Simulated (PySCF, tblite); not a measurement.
# C4H12GaNO: geometry, infrared bands and NMR shifts

Wanted: the infrared bands and NMR shifts of C4H12GaNO (`C=CCC[O][GaH2-][NH3+]`), by calculation.

Computed with tblite 0.8.0 and PySCF 2.14.0, with density-fitted response routines of our own, on a single molecule in the gas phase. Atoms are numbered from 0 throughout.

## 1. Starting geometry

19 atoms, charge 0, multiplicity 1; geometry from: force field or distance geometry start.

Bonds of the start (Å): C0–C1 1.32, C1–C2 1.51, C2–C3 1.51, C3–O4 1.40, O4–Ga5 1.81, Ga5–N6 1.91, C0–H7 1.11, C0–H8 1.09, C1–H9 1.12, C2–H10 1.13, C2–H11 1.11, C3–H12 1.10, C3–H13 1.12, Ga5–H14 1.64, Ga5–H15 1.62, N6–H16 1.03, N6–H17 1.04, N6–H18 1.04.

## 2. Optimising the geometry with GFN2-xTB

What the job is given:

```
{"job": {"kind": "relax", "xc": "GFN2-xTB", "basis": "xTB"}, "charge": 0, "multiplicity": 1}
C     -3.639900     0.387200     0.253000
C     -2.492300    -0.169200     0.579400
C     -1.536400    -0.730800    -0.447400
C     -0.201200    -0.034100    -0.419500
O      0.448600    -0.171500     0.807300
Ga     2.033300     0.700200     0.686900
N      3.543000    -0.446700     0.491900
H     -4.330900     0.799700     1.020900
H     -3.887200     0.432700    -0.804700
H     -2.208900    -0.240300     1.655800
H     -2.072900    -0.528800    -1.418900
H     -1.489800    -1.831500    -0.306000
H     -0.337900     1.032200    -0.670400
H      0.405100    -0.515300    -1.228000
H      2.251600     1.632200     2.016000
H      1.979900     1.631700    -0.631900
H      3.968600    -0.306400    -0.431100
H      4.236800    -0.179500     1.225900
H      3.320600    -1.452600     0.643800
```

Run with:

```bash
$ OMP_NUM_THREADS=1 python probes_run.py task.json out
```

The driver reads the jobs from task.json and runs them one after another.

What it wrote:

```text
step      E/eV     max force
  0    -621.00601    3.106
  1    -621.29589    2.255
  2    -621.46832    1.154
  3    -621.53841    0.758
  4    -621.57917    0.512
  5    -621.60848    0.454
  6    -621.62537    0.321
  7    -621.64045    0.278
  8    -621.64972    0.292
  9    -621.65790    0.233
 10    -621.66691    0.280
 11    -621.67865    0.304
 12    -621.69384    0.357
 13    -621.71059    0.367
 14    -621.72486    0.332
 15    -621.73524    0.210
 16    -621.74324    0.219
 17    -621.75214    0.269
 18    -621.76275    0.322
 19    -621.77294    0.299
 20    -621.78190    0.210
 21    -621.79142    0.261
 22    -621.80275    0.285
 23    -621.81624    0.398
 24    -621.83066    0.360
 25    -621.84505    0.365
 26    -621.86162    0.528
 27    -621.88234    0.573
 28    -621.90613    0.574
 29    -621.92060    0.422
 30    -621.94522    0.398
 31    -621.95924    0.279
 32    -621.97167    0.318
 33    -621.98099    0.256
 34    -621.99061    0.242
 35    -621.99997    0.250
 36    -622.01000    0.232
 37    -622.01924    0.246
 38    -622.02589    0.241
 39    -622.03110    0.172
 40    -622.03563    0.168
 41    -622.03975    0.126
 42    -622.04302    0.129
 43    -622.04622    0.159
 44    -622.05009    0.166
 45    -622.05506    0.147
 46    -622.06042    0.161
 47    -622.06559    0.187
 48    -622.07029    0.150
 49    -622.07511    0.155
 50    -622.07869    0.132
 51    -622.08233    0.129
 52    -622.08656    0.174
 53    -622.09138    0.178
 54    -622.09637    0.150
 55    -622.10103    0.166
 56    -622.10484    0.169
 57    -622.10972    0.184
 58    -622.11464    0.152
 59    -622.11954    0.115
 60    -622.12246    0.129
 61    -622.12644    0.147
 62    -622.13018    0.140
 63    -622.13269    0.162
 64    -622.13628    0.157
 65    -622.13867    0.130
 66    -622.14245    0.110
 67    -622.14421    0.129
 68    -622.14671    0.079
 69    -622.14830    0.107
 70    -622.14981    0.118
 71    -622.15116    0.105
 72    -622.15251    0.074
 73    -622.15384    0.074
 74    -622.15506    0.089
 75    -622.15614    0.083
 76    -622.15724    0.095
 77    -622.15853    0.092
 78    -622.16013    0.094
 79    -622.16210    0.103
 80    -622.16420    0.105
 81    -622.16613    0.107
 82    -622.16775    0.111
 83    -622.16941    0.099
 84    -622.17107    0.096
 85    -622.17257    0.080
 86    -622.17369    0.087
 87    -622.17468    0.072
 88    -622.17570    0.071
 89    -622.17677    0.070
 90    -622.17760    0.075
 91    -622.17827    0.074
 92    -622.17906    0.066
 93    -622.18013    0.066
 94    -622.18114    0.063
 95    -622.18181    0.061
 96    -622.18224    0.048
 97    -622.18267    0.045
 98    -622.18316    0.046
 99    -622.18361    0.058
100    -622.18395    0.046
101    -622.18428    0.045
102    -622.18466    0.036
103    -622.18502    0.045
104    -622.18528    0.053
105    -622.18547    0.033
106    -622.18567    0.037
107    -622.18598    0.041
108    -622.18647    0.050
109    -622.18695    0.055
110    -622.18746    0.052
111    -622.18807    0.053
112    -622.18877    0.083
113    -622.18943    0.071
114    -622.18995    0.064
115    -622.19038    0.060
116    -622.19081    0.057
117    -622.19132    0.064
118    -622.19173    0.049
119    -622.19216    0.047
120    -622.19250    0.035
121    -622.19277    0.043
122    -622.19300    0.041
123    -622.19326    0.051
124    -622.19365    0.060
125    -622.19427    0.063
126    -622.19510    0.067
127    -622.19589    0.069
128    -622.19642    0.060
129    -622.19692    0.054
130    -622.19735    0.043
131    -622.19793    0.051
132    -622.19825    0.043
133    -622.19865    0.041
134    -622.19897    0.056
135    -622.19933    0.053
136    -622.19999    0.087
137    -622.20116    0.080
138    -622.20307    0.153
139    -622.20434    0.093
140    -622.20519    0.105
141    -622.20613    0.083
142    -622.20703    0.083
143    -622.20786    0.047
144    -622.20846    0.052
145    -622.20905    0.047
146    -622.20956    0.050
147    -622.21013    0.046
148    -622.21062    0.044
149    -622.21114    0.046
150    -622.21173    0.063
151    -622.21243    0.049
152    -622.21309    0.067
153    -622.21350    0.053
154    -622.21399    0.049
155    -622.21435    0.040
156    -622.21476    0.042
157    -622.21510    0.051
158    -622.21562    0.060
159    -622.21619    0.075
160    -622.21692    0.083
161    -622.21767    0.064
162    -622.21847    0.058
163    -622.21934    0.061
164    -622.22027    0.066
165    -622.22114    0.076
166    -622.22196    0.078
167    -622.22295    0.082
168    -622.22441    0.105
169    -622.22640    0.116
170    -622.22877    0.124
171    -622.23087    0.122
172    -622.23324    0.105
173    -622.23566    0.124
174    -622.23863    0.149
175    -622.22859    0.716
176    -622.24106    0.123
177    -622.24212    0.062
178    -622.24382    0.205
179    -622.24495    0.089
180    -622.24570    0.063
181    -622.24664    0.092
182    -622.24687    0.032
183    -622.24700    0.026
184    -622.24718    0.034
185    -622.24726    0.049
186    -622.24744    0.056
187    -622.24759    0.046
188    -622.24774    0.040
189    -622.24793    0.036
190    -622.24815    0.038
191    -622.24834    0.056
192    -622.24848    0.027
193    -622.24862    0.019
194    -622.24874    0.024
195    -622.24886    0.025
196    -622.24895    0.021
197    -622.24903    0.019
198    -622.24906    0.018
199    -622.24908    0.025
200    -622.24909    0.012
201    -622.24910    0.006
```

Relaxation path: (not every step is listed)

| step | energy from step 0 (eV) | largest force (eV/Å) |
| --- | --- | --- |
| 0 | 0.0000 | 3.1058 |
| 1 | -0.2899 | 2.2553 |
| 2 | -0.4623 | 1.1539 |
| 3 | -0.5324 | 0.7584 |
| 4 | -0.5732 | 0.5123 |
| 5 | -0.6025 | 0.4545 |
| 6 | -0.6194 | 0.3211 |
| 7 | -0.6344 | 0.2784 |
| 8 | -0.6437 | 0.2924 |
| 26 | -0.8556 | 0.5280 |
| 44 | -1.0441 | 0.1661 |
| 62 | -1.1242 | 0.1396 |
| 80 | -1.1582 | 0.1047 |
| 98 | -1.1772 | 0.0460 |
| 116 | -1.1848 | 0.0571 |
| 134 | -1.1930 | 0.0564 |
| 152 | -1.2071 | 0.0667 |
| 170 | -1.2228 | 0.1238 |
| 188 | -1.2417 | 0.0400 |
| 196 | -1.2429 | 0.0210 |
| 197 | -1.2430 | 0.0188 |
| 198 | -1.2431 | 0.0180 |
| 199 | -1.2431 | 0.0252 |
| 200 | -1.2431 | 0.0121 |
| 201 | -1.2431 | 0.0062 |

Close pairs (by a distance rule), those that changed most:

| bond | before (Å) | after (Å) | change (Å) |
| --- | --- | --- | --- |
| Ga5–N6 | 1.906 | 2.140 | +0.234 |
| Ga5–H14 | 1.638 | 1.546 | -0.092 |
| Ga5–H15 | 1.615 | 1.545 | -0.070 |
| O4–Ga5 | 1.813 | 1.763 | -0.050 |
| C2–H10 | 1.128 | 1.091 | -0.037 |
| C0–H7 | 1.112 | 1.077 | -0.036 |
| C2–C3 | 1.506 | 1.538 | +0.031 |
| N6–H17 | 1.045 | 1.017 | -0.027 |

The final coordinates are the input of the step that follows.

## 3. Vibrational analysis with GFN2-xTB

What the job is given:

```
{"job": {"kind": "ir", "xc": "GFN2-xTB", "basis": "xTB"}, "charge": 0, "multiplicity": 1}
C     -3.090690     0.828985     0.508179
C     -1.909001     0.243371     0.535595
C     -1.465228    -0.830664    -0.401336
C     -0.292881    -0.357632    -1.276842
O      0.872880    -0.101543    -0.548328
Ga     1.341799     0.245830     1.114933
N      3.395747    -0.013591     0.574175
H     -3.360561     1.609939     1.198421
H     -3.846837     0.539201    -0.204620
H     -1.161900     0.553211     1.273685
H     -2.287637    -1.138993    -1.049292
H     -1.114332    -1.693173     0.176265
H     -0.595236     0.548938    -1.818524
H     -0.069767    -1.139598    -2.018444
H      1.099656    -0.843314     2.184961
H      1.339575     1.730420     1.542730
H      3.405877     0.446593    -0.336344
H      4.134538     0.381946     1.151230
H      3.594194    -1.000675     0.416424
```

What it wrote:

```text
mode    cm-1     km/mol
  1      38.1      9.76
  2      56.4      0.11
  3      69.1      4.18
  4      85.5      6.04
  5      93.1      3.12
  6     125.3     15.23
  7     174.7      5.73
  8     278.5      2.64
  9     296.8     24.00
 10     297.7     28.77
 11     375.6      2.15
 12     403.3     12.02
 13     439.9     93.24
 14     454.4     92.00
 15     486.4     54.80
 16     508.3     90.68
 17     579.5    382.22
 18     655.2      9.05
 19     732.9    314.88
 20     865.0      4.00
 21     889.2      9.67
 22     895.1     13.47
 23     980.4     11.71
 24     997.7     13.14
 25    1053.2      4.44
 26    1098.1    100.25
 27    1134.1     95.73
 28    1192.9     11.81
 29    1207.6    264.66
 30    1239.0      1.52
 31    1263.0      2.04
 32    1310.3      3.82
 33    1340.2     15.59
 34    1411.6      1.88
 35    1449.0      3.30
 36    1468.1     33.54
 37    1482.7     48.74
 38    1490.3      2.99
 39    1707.3    737.30
 40    1718.3     13.77
 41    1736.0     79.85
 42    2846.7     90.14
 43    2880.7     60.88
 44    2890.0    131.33
 45    2926.5     54.78
 46    2980.8     57.48
 47    3088.8     28.49
 48    3122.3     39.59
 49    3337.1     30.64
 50    3355.1     19.51
 51    3383.4     11.84
```

The strongest bands and the atoms that carry them (share of the mass-weighted mode):

| cm⁻¹ | km/mol | atoms |
| --- | --- | --- |
| 440 | 93.2 | O4 33 %, Ga5 20 %, C3 12 % |
| 580 | 382.2 | H15 55 %, H14 36 % |
| 733 | 314.9 | H14 50 %, H15 47 % |
| 1098 | 100.2 | C3 39 %, C2 21 %, O4 18 %, H11 11 % |
| 1134 | 95.7 | C3 24 %, O4 17 %, C2 14 %, C1 12 % |
| 1208 | 264.7 | H16 30 %, H18 27 %, H17 27 %, N6 15 % |
| 1707 | 737.3 | H14 61 %, H15 36 % |
| 2890 | 131.3 | H9 91 % |

## 4. NMR shieldings: PBE0/pcSseg-1

The job, as its differences from that of step 3:

```diff
@@ -1,2 +1,2 @@
-{"job": {"kind": "ir", "xc": "GFN2-xTB", "basis": "xTB"}, "charge": 0, "multiplicity": 1}
+{"job": {"kind": "nmr", "xc": "PBE0", "basis": "pcSseg-1"}, "charge": 0, "multiplicity": 1}
 C     -3.090690     0.828985     0.508179
```

Level: GIAO PBE0/pcSseg-1 NMR shielding, non-relativistic, gas phase.

What it wrote:

```text
coarse grid: 68104 points
cycle   1  E = -2213.4646486021  dE =  8.128e-02  |g| = 1.208e+00  |ddm| = 3.793e+00
cycle   2  E = -2213.1467788242  dE =  3.179e-01  |g| = 1.780e+00  |ddm| = 2.304e+00
cycle   3  E = -2213.6284002168  dE = -4.816e-01  |g| = 3.036e-01  |ddm| = 1.870e+00
cycle   4  E = -2213.6443851192  dE = -1.598e-02  |g| = 8.342e-02  |ddm| = 2.761e-01
cycle   5  E = -2213.6452004555  dE = -8.153e-04  |g| = 1.601e-02  |ddm| = 6.530e-02
cycle   6  E = -2213.6452405911  dE = -4.014e-05  |g| = 5.203e-03  |ddm| = 1.675e-02
cycle   7  E = -2213.6452469588  dE = -6.368e-06  |g| = 1.164e-03  |ddm| = 4.876e-03
final grid: 144792 points
cycle   8  E = -2213.6452816112  dE =  3.379e-07  |g| = 1.750e-03  |ddm| = 2.899e-03
cycle   9  E = -2213.6452802352  dE =  1.376e-06  |g| = 2.932e-03  |ddm| = 3.475e-03
cycle  10  E = -2213.6452823565  dE = -2.121e-06  |g| = 1.739e-04  |ddm| = 2.197e-03
cycle  11  E = -2213.6452823638  dE = -7.286e-09  |g| = 2.750e-05  |ddm| = 1.676e-04
cycle  12  E = -2213.6452823639  dE = -1.110e-10  |g| = 3.706e-06  |ddm| = 2.067e-05
converged SCF energy = -2213.6452823639

GIAO shielding tensors (ppm)
atom      isotropic    diamagn.    paramagn.     s11        s22        s33       span
  0 C       66.737     251.798    -185.061    -43.159     86.306    157.064    200.223
  1 C       38.885     259.509    -220.624    -89.268     41.898    164.026    253.294
  2 C      142.346     250.531    -108.185    130.104    145.533    151.401     21.297
  3 C      112.935     241.018    -128.083     87.321    101.311    150.173     62.852
  4 O      308.765     405.846     -97.081    231.128    291.053    404.115    172.986
  5 Ga    1478.536    2641.968   -1163.432   1317.460   1519.989   1598.160    280.700
  6 N      233.860     319.271     -85.411    223.055    225.403    253.122     30.066
  7 H       26.374      29.762      -3.387     23.327     25.042     30.754      7.427
  8 H       26.362      30.371      -4.009     23.024     25.505     30.558      7.534
  9 H       24.986      34.337      -9.351     21.325     22.198     31.435     10.110
 10 H       29.768      31.987      -2.220     25.739     28.748     34.816      9.076
 11 H       28.985      31.834      -2.849     26.263     28.330     32.363      6.100
 12 H       27.580      30.837      -3.257     22.439     26.973     33.328     10.889
 13 H       27.146      30.065      -2.919     21.412     27.257     32.770     11.358
 14 H       26.948      30.716      -3.769     20.591     22.430     37.822     17.231
 15 H       27.091      30.806      -3.715     20.235     22.612     38.425     18.190
 16 H       29.494      30.925      -1.431     22.755     27.917     37.810     15.056
 17 H       29.882      27.643       2.239     23.513     24.534     41.600     18.086
 18 H       29.499      30.006      -0.506     23.184     26.086     39.228     16.043
```

Wall time 70 s (1 thread of Arm Neoverse N1, shared host); peak memory 0.93 GiB.

The references, computed at this level on geometries of the same kind, shield at (ppm): ¹H TMS 31.72, ¹³C TMS 186.9, ¹⁵N NH3 267.7, ¹⁷O H2O 336.1. Their shielding less the atom's gives the shift. The references are single molecules in the gas phase, so shifts against H2O, NH3, PH3, H3PO4 or CFCl3 are not on the usual liquid scales and can be off by tens of ppm. Atoms listed in one row are averaged.

| atoms | environment | σ (ppm) | δ (ppm) |
| --- | --- | --- | --- |
| C1 | alkene CH | 38.9 | 148.0 |
| C0 | terminal =CH2 carbon | 66.7 | 120.2 |
| C3 | sp3 CH2 bonded to O | 112.9 | 74.0 |
| C2 | allylic sp3 CH2 | 142.3 | 44.6 |
| H9 | hydrogen on an alkene CH | 24.99 | 6.73 |
| H8 | hydrogen on a terminal =CH2 carbon | 26.36 | 5.35 |
| H7 | hydrogen on a terminal =CH2 carbon | 26.37 | 5.34 |
| H14, H15 | hydrogen on a Ga bonded to N, O | 27.02 | 4.70 |
| H12, H13 | hydrogen on an sp3 CH2 bonded to O | 27.36 | 4.35 |
| H10, H11 | hydrogen on an allylic sp3 CH2 | 29.38 | 2.34 |
| H16, H17, H18 | hydrogen on a donor nitrogen of a Lewis adduct | 29.63 | 2.09 |
| O4 | oxygen bonded to C, Ga | 308.8 | 27.3 |
| Ga5 | Ga bonded to N, O, 2 H | 1479 | – |
| N6 | donor nitrogen of a Lewis adduct | 233.9 | 33.9 |

Charges from the same density, by scheme (e):

| atoms | Mulliken | IAO | Hirshfeld | ESP fit |
| --- | --- | --- | --- | --- |
| C0 | -0.13 | -0.33 | -0.11 | -0.55 |
| C1 | -0.31 | -0.10 | -0.03 | 0.00 |
| C2 | -0.23 | -0.28 | -0.08 | -0.11 |
| C3 | 0.16 | -0.02 | -0.01 | 0.19 |
| O4 | -0.79 | -0.66 | -0.31 | -0.56 |
| Ga5 | 0.65 | 0.56 | 0.33 | 0.70 |
| N6 | -0.49 | -0.59 | -0.17 | -0.65 |

Mayer bond orders: C0–C1 2.01, C1–C2 1.03, C2–C3 1.02, C3–O4 0.94, O4–Ga5 0.72, Ga5–N6 0.31.

## 5. Outcome

```
                                                              quantity                                         value
                             strongest single infrared mode (GFN2-xTB)                         1707 cm⁻¹, 737 km/mol
                                          zero-point energy (GFN2-xTB)                                 92.8 kcal/mol
                                ¹³C shifts against TMS (PBE0/pcSseg-1)                  148.0, 120.2, 74.0, 44.6 ppm
¹H shifts against TMS (PBE0/pcSseg-1, means over atoms taken as alike)  6.73, 5.35, 5.34, 4.70, 4.35, 2.34, 2.09 ppm
                                ¹⁷O shifts against H2O (PBE0/pcSseg-1)                                      27.3 ppm
                                ¹⁵N shifts against NH3 (PBE0/pcSseg-1)                                      33.9 ppm
                                      shieldings of Ga (PBE0/pcSseg-1)                                Ga5 1478.5 ppm
```

What this shows: Relaxing lowered the energy by 1.243 eV in 201 steps; the close pair that moved most is Ga5–N6, from 1.906 to 2.140 Å. No mode is imaginary among the 51: a minimum at this level. The strongest single mode, at 1707 cm⁻¹, moves mainly H14 and H15. Unscaled tight-binding wavenumbers are off by several per cent, some by more. Its intensities can rank the bands wrongly. C1 (alkene CH) lies farthest downfield among carbon, at 148.0 ppm; the olefinic region. H9 (hydrogen on an alkene CH) lies farthest downfield among hydrogen, at 6.73 ppm; olefinic region. At PBE0/pcSseg-1: The widest tensor belongs to Ga5: span 281 ppm, with a paramagnetic part of -1163 ppm. Spin-orbit coupling is left out, which matters for shieldings and couplings at and beside the heavy atoms.
